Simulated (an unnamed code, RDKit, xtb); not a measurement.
# C6H6FNS: which of the isomers drawn lies lowest?, part 2 of 2

A sample of isomers of C6H6FNS is drawn. Aim: find which of them has the lowest free energy at 298.15 K, then its properties. The sample is small against all isomers, and the most stable one of this formula need not be in it.

xtb, the unnamed code and PySCF; isolated molecules.

### Step 10. c648a at MP2/def2-TZVPP

Input file input.yaml:

```yaml
crystal:
  periodic: [false, false, false]
  atoms:
    - {symbol: C, position_ang: [0.105641, 2.607785, 0.944426]}
    - {symbol: C, position_ang: [0.342505, -0.125039, 0.994039]}
    - {symbol: C, position_ang: [0.387022, -1.422345, 1.537874]}
    - {symbol: C, position_ang: [0.593829, -2.491102, 0.681773]}
    - {symbol: C, position_ang: [0.747224, -2.223161, -0.676350]}
    - {symbol: C, position_ang: [0.689729, -0.912965, -1.128383]}
    - {symbol: F, position_ang: [0.948090, -3.217420, -1.536731]}
    - {symbol: "N", position_ang: [0.490750, 0.111498, -0.302251]}
    - {symbol: S, position_ang: [0.078362, 1.225551, 2.094941]}
    - {symbol: H, position_ang: [1.073643, 2.668334, 0.430240]}
    - {symbol: H, position_ang: [-0.692375, 2.508879, 0.197140]}
    - {symbol: H, position_ang: [-0.055876, 3.508135, 1.552533]}
    - {symbol: H, position_ang: [0.260555, -1.578953, 2.611261]}
    - {symbol: H, position_ang: [0.638399, -3.520752, 1.042828]}
    - {symbol: H, position_ang: [0.810335, -0.698682, -2.195845]}
basis:
  gaussian:
    orbitals: def2-TZVPP
correlation:
  method: mp2
  frozen_orbitals: {S: 5, F: 1, "N": 1, C: 1, H: 0}
```

On the command line:

```bash
$ dft run input.yaml --threads 4 --pin off --max-ram 7830MiB --events-out events.jsonl --progress --plain --runs-dir runs
```

The program printed:

```text
Warning: RAYON_NUM_THREADS=4 ignored (pool sized by the plan → 4); use --threads N
Functional definition: HF
  name "HF"
  exchange = exact_x
  correlation = 0
2284 factors; integrals over basis functions are off by at most 1.0e-3 eV
mean field evaluation 1: about -21281.1260 eV, gradient 4.2e1 eV
mean field evaluation 2: about -21281.6732 eV, gradient 4.2e1 eV
mean field evaluation 4: about -21286.3818 eV, gradient 6.5e0 eV
mean field evaluation 8: about -21286.5133 eV, gradient 5.1e-1 eV
mean field evaluation 16: about -21286.5150 eV, gradient 2.1e-6 eV
mean field -21286.51504793 eV, -782.2649994932 hartree, gradient 2.1e-6 eV, S^2 0.000000; 0 other end points of the search recorded, 0 dependent functions left out; unrestricted orbitals would lower it
13 core orbitals not correlated: weight in the atoms' cores, before any rotation towards them, 1.000 or more for the frozen orbitals, at most 0.000 for the correlated occupied ones
reference -21286.51504793 eV, -782.2649994932 hartree; 24, 24 occupied and 337, 337 virtual orbitals, 2284 factors
second order -42.74000127 eV of doubles, -0.00000000 eV of singles
Total energy: -21329.25504920 eV, -783.8356655698 hartree
```

Wall time 15 s (4 threads of Arm Neoverse V1, shared host); peak memory 1.5 GiB.

### Step 11. c320b at CCSD(T)/def2-SVP

Input file input.yaml:

```yaml
crystal:
  periodic: [false, false, false]
  atoms:
    - {symbol: C, position_ang: [0.068795, -0.910945, 1.227270]}
    - {symbol: C, position_ang: [-0.371574, 0.355814, 1.316942]}
    - {symbol: C, position_ang: [-1.839643, 0.674631, 1.297616]}
    - {symbol: C, position_ang: [0.554011, 1.481861, 1.437280]}
    - {symbol: C, position_ang: [2.458427, 2.999186, 1.621208]}
    - {symbol: C, position_ang: [0.302071, 2.836095, 1.536444]}
    - {symbol: F, position_ang: [-0.907908, 3.364216, 1.538043]}
    - {symbol: N, position_ang: [1.348912, 3.674372, 1.637871]}
    - {symbol: S, position_ang: [2.279858, 1.292784, 1.479848]}
    - {symbol: H, position_ang: [1.133279, -1.160701, 1.239510]}
    - {symbol: H, position_ang: [-0.634700, -1.741361, 1.138234]}
    - {symbol: H, position_ang: [-2.428807, -0.247065, 1.205795]}
    - {symbol: H, position_ang: [-2.093219, 1.338706, 0.457573]}
    - {symbol: H, position_ang: [-2.147011, 1.198020, 2.215526]}
    - {symbol: H, position_ang: [3.449288, 3.453335, 1.690295]}
basis:
  gaussian:
    orbitals: def2-SVP
correlation:
  method: ccsd_t
  frozen_orbitals: {S: 5, F: 1, "N": 1, C: 1, H: 0}
```

On the command line:

```bash
$ dft run input.yaml --threads 4 --pin off --max-ram 7830MiB --events-out events.jsonl --progress --plain --runs-dir runs
```

The program printed, shortened:

```text
Warning: RAYON_NUM_THREADS=4 ignored (pool sized by the plan → 4); use --threads N
[... 2 set-up lines as earlier in the session ...]
[...]
1619 factors; integrals over basis functions are off by at most 1.7e-3 eV
[...]
mean field -21269.93373144 eV, -781.6556473514 hartree, gradient 2.3e-6 eV, S^2 0.000000; 0 other end points of the search recorded, 0 dependent functions left out; unrestricted orbitals would lower it
13 core orbitals not correlated: weight in the atoms' cores, before any rotation towards them, 1.000 or more for the frozen orbitals, at most 0.000 for the correlated occupied ones
reference -21269.93373144 eV, -781.6556473514 hartree; 24, 24 occupied and 123, 123 virtual orbitals, 1619 factors
second order -34.54511394 eV of doubles, -0.00000000 eV of singles
cycle   1  -34.71637558 eV  change   -1.7e-1 eV  update   1.5e-1
[...]
cycle  10  -35.92308843 eV  change    1.5e-6 eV  update   2.6e-5
perturbative correction -1.44680167 eV, -0.0531689806 hartree
Total energy: -21307.30362153 eV, -783.0289654822 hartree
```

Run time: 65 s. Hardware: 4 threads of Arm Neoverse V1, shared host; peak memory 1.8 GiB.

For c648a, c320b, c011a the log finds that unrestricted Hartree-Fock orbitals lie lower, a sign to watch the closed-shell reference there.

### Step 12. The ranking

Energies in kcal/mol from c648a; G adds the thermal terms to the CCSD(T)/def2-SVP + MP2/def2-TZVPP - MP2/def2-SVP energy. The columns left of the relaxed level are at the tight-binding geometries.

```csv
label,SMILES,spin,GFN2-xTB,HF/STO-3G,r2SCAN-D4/def2-SVP,PBE0-D3(BJ)/def2-SVP,HF/def2-SVP,MP2/def2-SVP,CCSD(T)/def2-SVP + MP2/def2-TZVPP - MP2/def2-SVP,G,share at equilibrium,T1
c648a,CSc1ccc(F)cn1,singlet,0.0,0.0,0.0,0.0,0.0,0.0,0.0,0.0,100.0 %,0.012
c320b,C=C(C)c1scnc1F,singlet,10.1,20.3,12.1,13.1,17.4,10.1,9.2,9.7,< 0.1 %,0.013
c011a,N#CC1=CCC[C@H](F)S1,singlet,28.5,-0.2,20.5,19.7,12.3,9.4,9.4,10.4,< 0.1 %,0.013
```

Lowest found: c648a, `CSc1ccc(F)cn1`, a singlet. Bond lengths: C2–C3 1.407 Å, C3–C4 1.385 Å, C4–C5 1.393 Å, C5–C6 1.387 Å, C5–F7 1.330 Å, C2–N8 1.326 Å, C6–N8 1.331 Å, C1–S9 1.799 Å, C2–S9 1.762 Å, C1–H10 1.098 Å, C1–H11 1.098 Å, C1–H12 1.098 Å, C3–H13 1.092 Å, C4–H14 1.092 Å, C6–H15 1.095 Å. Some angles: C2–C3–C4 118.5°, C3–C2–N8 122.6°, C3–C2–S9 118.0°, N8–C2–S9 119.4°, C3–C4–C5 118.1°, C4–C5–C6 119.7°, C4–C5–F7 120.2°, C6–C5–F7 120.1°, C5–C6–N8 122.1°, C2–N8–C6 119.1°.

```xyz
15

C     0.1056    2.6078    0.9444
C     0.3425   -0.1250    0.9940
C     0.3870   -1.4223    1.5379
C     0.5938   -2.4911    0.6818
C     0.7472   -2.2232   -0.6764
C     0.6897   -0.9130   -1.1284
F     0.9481   -3.2174   -1.5367
N     0.4908    0.1115   -0.3023
S     0.0784    1.2256    2.0949
H     1.0736    2.6683    0.4302
H    -0.6924    2.5089    0.1971
H    -0.0559    3.5081    1.5525
H     0.2606   -1.5790    2.6113
H     0.6384   -3.5208    1.0428
H     0.8103   -0.6987   -2.1958
```

### Step 13. Summary of results

This closing draws on all 2 parts.

```
                                 quantity                                                                     value
                   lowest structure found                                                    CSc1ccc(F)cn1, singlet
                            next finalist                         C=C(C)c1scnc1F, singlet, 9.7 kcal/mol higher in G
share at equilibrium, among the finalists                                                                   100.0 %
                                   funnel  31 starts, 30 minima at GFN2-xTB, 14 screening runs, 3 relaxed, 3 ranked
```

What this shows: The lowest structure found is `CSc1ccc(F)cn1`. The margin of 9.7 kcal/mol over the next finalist is beyond the usual error of the last level; it says nothing of structures that weren't ranked. GFN2-xTB, r2SCAN-D4/def2-SVP, PBE0-D3(BJ)/def2-SVP, HF/def2-SVP and MP2/def2-SVP already put its bonding pattern lowest among the structures in one piece; HF/STO-3G favours the singlet N#C[C@@H]1S[C@]2(F)C[C@H]1C2 (c068a, not a finalist). 3 minima inside the window were never screened. Lowest found is not proven lowest: the search is finite, and each finalist counts with one conformer. Only 14 drawn patterns were tried, so whole families of isomers are missing, and the result ranks this sample alone. The lowest isomer need not be the one that is made and kept in a bottle, which depends on barriers.
